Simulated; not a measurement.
# CsHf3Cd: from a guess to a relaxed structure, part 2 of 2

Aim: relax a trial structure of CsHf3Cd and see where it ends.

DFT PBE, scalar-relativistic, plane waves, PAW. The steps go on from the part before.

## 4. Final relaxation

The end of the coarse run is made exact in the group found at a tolerance of 0.06 Å and reduced to its primitive cell.

Contents of input.yaml:

```yaml
crystal:
  lattice:
    - [7.495275431, 0.0, 0.0]
    - [-3.7476377155, 6.4910989316, 0.0]
    - [0.0, 0.0, 5.8362364622]
  atoms:
    - { symbol: Cs, position: [0.0, 0.0, 0.0] }
    - { symbol: Cs, position: [0.0, 0.0, 0.5] }
    - { symbol: Hf, position: [0.2117856396, 0.4235712791, 0.25] }
    - { symbol: Hf, position: [0.7882143604, 0.2117856396, 0.75] }
    - { symbol: Hf, position: [0.5764287209, 0.7882143604, 0.25] }
    - { symbol: Hf, position: [0.7882143604, 0.5764287209, 0.75] }
    - { symbol: Hf, position: [0.2117856396, 0.7882143604, 0.25] }
    - { symbol: Hf, position: [0.4235712791, 0.2117856396, 0.75] }
    - { symbol: Cd, position: [0.3333333333, 0.6666666667, 0.75] }
    - { symbol: Cd, position: [0.6666666667, 0.3333333333, 0.25] }
basis:
  ecutwfc: 420
kpoints:
  mp_grid: { grid: [6, 6, 6] }
hamiltonian:
  xc: pbe
scf:
  occupations: { method: gaussian, width: 0.1 }
output:
  forces: true
  stress: true
  eigenvalues: true
relax:
  adjacent_minimum: "off"
  f_tol: 0.01
  max_steps: 80
  cell: { stress_tol: 0.05 }
```

Command:

```
$ dft run input.yaml --threads 1 --pin off --max-ram 2560MiB --backend cpu --events-out ev --progress --plain --runs-dir out
```

Standard output, cut to the lines that bear on the results:

```text
Warning: RAYON_NUM_THREADS=1 ignored (pool sized by the plan → 1); use --threads N
[...]
Pseudopotentials: kind: paw
Pseudopotential: Cs, paw, valence charge 9, recommended cutoff 420 eV (normal), Cs.paw
Pseudopotential: Hf, paw, valence charge 26, recommended cutoff 420 eV (normal), Hf.paw
Pseudopotential: Cd, paw, valence charge 20, recommended cutoff 420 eV (normal), Cd.paw
Functional definition: PBE
[...]
Crystal: 10 atoms, lattice volume = 283.948 Å³
Basis set: ecut = 420 eV, 5575 PW (Γ), exchange–correlation on 108×108×80 points (8 copies of the dense FFT grid, shifted against one another)
Bands: 129, of which v1, the nominal top of the filled ones, is band 107 counted from 1 (106 counted from 0)
Symmetry: 24 space group operations
Space group: P63/mmc (ITA 194), of the structure as read, at distance tolerance 6.6e-5 Å
k-points: 28 of 216
[...]
  cell:  # Å, volume = 283.8886 Å³
    - [7.505227632692717, -7.320834562589715e-35, 0.0]
    - [-3.7526138163463587, 6.499717791096837, 0.0]
    - [0.0, 0.0, 5.819551601889269]
  atoms:
    - { symbol: Cs, position: [-1.6103298942801558e-21, 8.351453150765975e-21, 4.949927809285284e-36] }
    - { symbol: Cs, position: [-1.6103298942801506e-21, 8.351453150765983e-21, 0.5000000000000001] }
    - { symbol: Hf, position: [0.211785729488791, 0.423571458977582, 0.25000000000000006] }
    - { symbol: Hf, position: [0.7882142705112091, 0.211785729488791, 0.7500000000000002] }
    - { symbol: Hf, position: [0.576428541022418, 0.788214270511209, 0.25000000000000006] }
    - { symbol: Hf, position: [0.7882142705112091, 0.5764285410224179, 0.7500000000000002] }
    - { symbol: Hf, position: [0.21178572948879099, 0.788214270511209, 0.25000000000000006] }
    - { symbol: Hf, position: [0.42357145897758214, 0.211785729488791, 0.7500000000000002] }
    - { symbol: Cd, position: [0.33333333333333326, 0.6666666666666666, 0.7500000000000002] }
    - { symbol: Cd, position: [0.6666666666666667, 0.33333333333333326, 0.25000000000000006] }
```

It took 1.9 min on 1 thread of Intel Xeon 6975P-C (Granite Rapids), shared host; peak memory 1.1 GiB.

The steps of the relaxation:

| step | energy from step 1 (eV/cell) | largest force component (eV/Å) | pressure (GPa) | volume (Å³) |
| --- | --- | --- | --- | --- |
| 1 | 0.0000 | 0.0233 | -0.01 | 283.95 |
| 2 | -0.0009 | 0.0253 | 0.00 | 283.69 |
| 3 | -0.0011 | 0.0002 | 0.00 | 283.89 |
| 4 | -0.0011 | 0.0002 | 0.00 | 283.89 |

Step 1 is the start. Step 4 repeats the geometry before it on a plane-wave basis chosen anew for that cell, so its energy need not be comparable with the rows above.

|  | before | after | change |
| --- | --- | --- | --- |
| a (Å) | 7.495 | 7.505 | +0.1 % |
| b (Å) | 7.495 | 7.505 | +0.1 % |
| c (Å) | 5.836 | 5.820 | -0.3 % |
| volume (Å³/atom) | 28.39 | 28.39 | 0.0 % |
| shortest distance (Å) | 2.733 | 2.737 | +0.1 % |
| space group (0.01 Å) | P6_3/mmc | P6_3/mmc | same |

Forces and stress were held to the start's 24 operations: a distortion of lower symmetry was not tested.

## 5. A further run, with the input changed

Contents of input.yaml:

```yaml
crystal:
  lattice:
    - [7.5052276327, 0.0, 0.0]
    - [-3.7526138163, 6.4997177911, 0.0]
    - [0.0, 0.0, 5.8195516019]
  atoms:
    - { symbol: Cs, position: [0.0, 0.0, 0.0] }
    - { symbol: Cs, position: [0.0, 0.0, 0.5] }
    - { symbol: Hf, position: [0.2117857295, 0.423571459, 0.25] }
    - { symbol: Hf, position: [0.7882142705, 0.2117857295, 0.75] }
    - { symbol: Hf, position: [0.576428541, 0.7882142705, 0.25] }
    - { symbol: Hf, position: [0.7882142705, 0.576428541, 0.75] }
    - { symbol: Hf, position: [0.2117857295, 0.7882142705, 0.25] }
    - { symbol: Hf, position: [0.423571459, 0.2117857295, 0.75] }
    - { symbol: Cd, position: [0.3333333333, 0.6666666667, 0.75] }
    - { symbol: Cd, position: [0.6666666667, 0.3333333333, 0.25] }
basis:
  ecutwfc: 420
kpoints:
  mp_grid: { grid: [6, 6, 6] }
hamiltonian:
  xc: pbe
scf:
  occupations: { method: gaussian, width: 0.1 }
  max_iter: 60
output:
  forces: true
  eigenvalues: true
  stress: true
accuracy: "yes please"
```

Command:

```
$ dft run input.yaml --threads 1 --pin off --max-ram 2560MiB --backend cpu --events-out ev --progress --plain --runs-dir out
```

Standard output:

```text
Error: YAML parse error: error: line 30 column 1: unknown variant `yes please`, expected one of low, medium, high
  --> <input>:30:1
   |
28 |   eigenvalues: true
29 |   stress: true
30 | accuracy: "yes please"
   | ^ unknown variant `yes please`, expected one of low, medium, high
```

Wall time 0.01 s (1 thread of Intel Xeon 6975P-C (Granite Rapids), shared host); peak memory 0.03 GiB.

## 6. Why it ended so

The run ended at the input check. Its message: «line 30 column 1: unknown variant `yes please`, expected one of low, medium, high»

The suspect setting: accuracy is yes please. A value is not one that its key takes.

Remedy: delete accuracy (the default then holds).

## 7. Summary of results

This closing draws on all 2 parts. Changes of volume or cell count from the first structure of part 1.

| quantity | value |
| --- | --- |
| symmetry at the end (tolerance 0.05 Å) | space group P6_3/mmc (No. 194) |
| conventional cell | a = 7.505 Å, b = 7.505 Å, c = 5.820 Å, α = 90.00°, β = 90.00°, γ = 120.00° |
| volume | 28.39 Å³/atom |
| energy over the elements | +1.45 eV/atom |
| gap on the mesh | none (metal) |

The space group P6_3/mmc (No. 194) is kept, and the volume per atom grows by 10.3 % from the first guess. With a positive formation energy it can't be a ground state. No finished test with a distortion of lower symmetry is shown, so the end may be a saddle point. The runs treat Hf without spin-orbit coupling.
